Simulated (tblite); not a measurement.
# C4H5BO (SMILES B/C=C1\C=CO1): GFN1-xTB

Wanted: a structure relaxation of C4H5BO. 

The results are computed with tblite 0.8.0.

12 further runs of the same task are left out: 2 that didn't finish, 10 set aside as unsound or not needed.

### 1 The system as given

C4H5BO has 11 atoms, charge 0, and is taken as a singlet. As SMILES, `B/C=C1\C=CO1`. The coordinates come from a GFN2-xTB relaxation. The run starts from this shape.

Bond lengths: B1–C2 1.537 Å, C2–C3 1.333 Å, C3–C4 1.467 Å, C4–C5 1.343 Å, C3–O6 1.414 Å, C5–O6 1.399 Å, B1–H7 1.168 Å, B1–H8 1.168 Å, C2–H9 1.084 Å, C4–H10 1.066 Å, C5–H11 1.071 Å. Some angles: B1–C2–C3 122.9°, C2–C3–C4 141.0°, C2–C3–O6 128.5°, C4–C3–O6 90.5°, C3–C4–C5 86.5°, C4–C5–O6 96.5°, C3–O6–C5 86.5°, B1–C2–H9 121.7°, C3–C2–H9 115.4°, C2–B1–H7 119.9°. A long bond or contact: C3–C5 1.927 Å.

### 2 A structure relaxation at GFN1-xTB

molecule.sdf

```

     RDKit          3D

 11 12  0  0  0  0  0  0  0  0999 V2000
   -0.1858   -1.8834    1.0099 B   0  0  0  0  0  0  0  0  0  0  0  0
   -0.5016   -0.3794    1.0560 C   0  0  0  0  0  0  0  0  0  0  0  0
   -0.1399    0.4667    0.0919 C   0  0  0  0  0  0  0  0  0  0  0  0
    0.5570    0.4949   -1.1982 C   0  0  0  0  0  0  0  0  0  0  0  0
    0.3081    1.8141   -1.2109 C   0  0  0  0  0  0  0  0  0  0  0  0
   -0.3671    1.8606    0.0133 O   0  0  0  0  0  0  0  0  0  0  0  0
    0.3937   -2.3290    0.0993 H   0  0  0  0  0  0  0  0  0  0  0  0
   -0.5286   -2.5719    1.8889 H   0  0  0  0  0  0  0  0  0  0  0  0
   -1.0391    0.0636    1.8860 H   0  0  0  0  0  0  0  0  0  0  0  0
    1.0371   -0.2228   -1.8241 H   0  0  0  0  0  0  0  0  0  0  0  0
    0.4661    2.6867   -1.8122 H   0  0  0  0  0  0  0  0  0  0  0  0
  2  1  2  0
  3  2  1  0
  4  3  1  0
  5  4  1  0
  5  3  1  0
  6  5  1  0
  6  3  1  0
  7  1  1  0
  8  1  1  0
  9  2  1  0
 10  4  1  0
 11  5  1  0
M  CHG  2   1  -1   4   1
M  END
$$$$
```

job.py

```python
import json
import numpy as np
from ase.io import read
from tblite.ase import TBLite
from ase.units import Debye
from ase.optimize import FIRE

system = read("molecule.sdf")
start = system.get_positions()

system.calc = TBLite(method="GFN1-xTB", multiplicity=1, verbosity=0)
opt = FIRE(system, trajectory="opt.traj", logfile="-")
done = opt.run(fmax=0.01, steps=200)
print("converged:", done, "after", opt.nsteps, "steps")
print(f"Potential energy: {system.get_potential_energy():.6f} eV")
print(f"Dipole: {np.linalg.norm(system.get_dipole_moment()) / Debye:.4f} D")
print("Charges:", np.round(system.get_charges(), 4))
print("Final positions (angstrom):")
for a in system:
    print(f"{a.symbol:<2} {a.x:12.6f} {a.y:12.6f} {a.z:12.6f}")
print(f"largest displacement {np.linalg.norm(system.positions - start, axis=1).max():.4f} angstrom")
json.dump(dict(energy=system.get_potential_energy(), forces=system.get_forces().tolist(), dipole=system.get_dipole_moment().tolist(), charges=system.get_charges().tolist(),
               symbols=system.get_chemical_symbols(), start=start.tolist(), final=system.positions.tolist(), success=bool(done)), open("results.json", "w"))
```

Started as:

```console
$ python job.py
```

Log:

```text
Step     Time          Energy          fmax
FIRE:    0 hh:mm:ss     -466.022043        0.770944
FIRE:    1 hh:mm:ss     -466.031380        0.341235
FIRE:    2 hh:mm:ss     -466.033124        0.516752
FIRE:    3 hh:mm:ss     -466.034415        0.392257
FIRE:    4 hh:mm:ss     -466.035716        0.192301
FIRE:    5 hh:mm:ss     -466.035959        0.207235
FIRE:    6 hh:mm:ss     -466.036023        0.190765
FIRE:    7 hh:mm:ss     -466.036133        0.159290
FIRE:    8 hh:mm:ss     -466.036262        0.115699
FIRE:    9 hh:mm:ss     -466.036380        0.077557
FIRE:   10 hh:mm:ss     -466.036470        0.076900
FIRE:   11 hh:mm:ss     -466.036535        0.083176
FIRE:   12 hh:mm:ss     -466.036593        0.094797
FIRE:   13 hh:mm:ss     -466.036675        0.097743
FIRE:   14 hh:mm:ss     -466.036799        0.101351
FIRE:   15 hh:mm:ss     -466.036964        0.083020
FIRE:   16 hh:mm:ss     -466.037136        0.049072
FIRE:   17 hh:mm:ss     -466.037276        0.047099
FIRE:   18 hh:mm:ss     -466.037395        0.067635
FIRE:   19 hh:mm:ss     -466.037541        0.069805
FIRE:   20 hh:mm:ss     -466.037703        0.034881
FIRE:   21 hh:mm:ss     -466.037798        0.055984
FIRE:   22 hh:mm:ss     -466.037859        0.071128
FIRE:   23 hh:mm:ss     -466.037919        0.029416
FIRE:   24 hh:mm:ss     -466.037899        0.052890
FIRE:   25 hh:mm:ss     -466.037913        0.041610
FIRE:   26 hh:mm:ss     -466.037931        0.026104
FIRE:   27 hh:mm:ss     -466.037944        0.023703
FIRE:   28 hh:mm:ss     -466.037949        0.023926
FIRE:   29 hh:mm:ss     -466.037955        0.035951
FIRE:   30 hh:mm:ss     -466.037968        0.037101
FIRE:   31 hh:mm:ss     -466.037986        0.028020
FIRE:   32 hh:mm:ss     -466.038004        0.016011
FIRE:   33 hh:mm:ss     -466.038015        0.021332
FIRE:   34 hh:mm:ss     -466.038024        0.026033
FIRE:   35 hh:mm:ss     -466.038040        0.020520
FIRE:   36 hh:mm:ss     -466.038051        0.012525
FIRE:   37 hh:mm:ss     -466.038053        0.024825
FIRE:   38 hh:mm:ss     -466.038055        0.020956
FIRE:   39 hh:mm:ss     -466.038058        0.014059
FIRE:   40 hh:mm:ss     -466.038059        0.007474
converged: True after 40 steps
Potential energy: -466.038059 eV
Dipole: 1.8793 D
Charges: [ 0.1884 -0.1441  0.2948 -0.1422  0.2426 -0.4229 -0.0924 -0.0831  0.0566
  0.0539  0.0484]
Final positions (angstrom):
B     -0.191142    -1.864322     1.013295
C     -0.504950    -0.374002     1.060343
C     -0.136052     0.464255     0.085168
C      0.561734     0.487799    -1.204508
C      0.308418     1.808298    -1.209179
O     -0.365381     1.852465     0.012824
H      0.397319    -2.321120     0.090336
H     -0.531244    -2.577229     1.895302
H     -1.044017     0.059244     1.896682
H      1.045816    -0.231374    -1.837505
H      0.459400     2.696084    -1.802858
largest displacement 0.0201 angstrom
```

Run time: 1.3 s. Hardware: 1 thread of Arm Neoverse N1, shared host.

Steps, from the record of the run:

| step | energy from the first frame kept (eV) | largest force (eV/Å) |
| --- | --- | --- |
| 0 | 0.0000 | 0.7709 |
| 2 | -0.0111 | 0.5168 |
| 4 | -0.0137 | 0.1923 |
| 6 | -0.0140 | 0.1908 |
| 8 | -0.0142 | 0.1157 |
| 10 | -0.0144 | 0.0769 |
| 12 | -0.0145 | 0.0948 |
| 14 | -0.0148 | 0.1014 |
| 16 | -0.0151 | 0.0491 |
| 18 | -0.0154 | 0.0676 |
| 20 | -0.0157 | 0.0349 |
| 22 | -0.0158 | 0.0711 |
| 24 | -0.0159 | 0.0529 |
| 26 | -0.0159 | 0.0261 |
| 28 | -0.0159 | 0.0239 |
| 30 | -0.0159 | 0.0371 |
| 32 | -0.0160 | 0.0160 |
| 34 | -0.0160 | 0.0260 |
| 36 | -0.0160 | 0.0125 |
| 38 | -0.0160 | 0.0210 |
| 40 | -0.0160 | 0.0075 |

After the run. Bond lengths: B1–C2 1.524 Å, C2–C3 1.338 Å, C3–C4 1.467 Å, C4–C5 1.345 Å, C3–O6 1.409 Å, C5–O6 1.396 Å, B1–H7 1.186 Å, B1–H8 1.184 Å, C2–H9 1.085 Å, C4–H10 1.073 Å, C5–H11 1.079 Å. Some angles: B1–C2–C3 122.2°, C2–C3–C4 141.5°, C2–C3–O6 127.6°, C4–C3–O6 90.9°, C3–C4–C5 85.9°, C4–C5–O6 96.8°, C3–O6–C5 86.3°, B1–C2–H9 121.1°, C3–C2–H9 116.7°, C2–B1–H7 120.2°. A long bond or contact: C3–C5 1.918 Å.

### 3 What came out

Level: GFN1-xTB.

| quantity | value |
| --- | --- |
| total energy at the end | -17.12658 Eh |
| dipole moment | 1.88 D |

What this shows: At the final geometry: Bond lengths: B1–C2 1.524 Å, C2–C3 1.338 Å, C3–C4 1.467 Å, C4–C5 1.345 Å, C3–O6 1.409 Å, C5–O6 1.396 Å, B1–H7 1.186 Å, B1–H8 1.184 Å, C2–H9 1.085 Å, C4–H10 1.073 Å, C5–H11 1.079 Å. Some angles: B1–C2–C3 122.2°, C2–C3–C4 141.5°, C2–C3–O6 127.6°, C4–C3–O6 90.9°, C3–C4–C5 85.9°, C4–C5–O6 96.8°, C3–O6–C5 86.3°, B1–C2–H9 121.1°, C3–C2–H9 116.7°, C2–B1–H7 120.2°. A long bond or contact: C3–C5 1.918 Å. The optimisation took 40 steps and changed the energy by -0.016 eV. Mulliken charges run from -0.42 on O6 to +0.29 on C3.
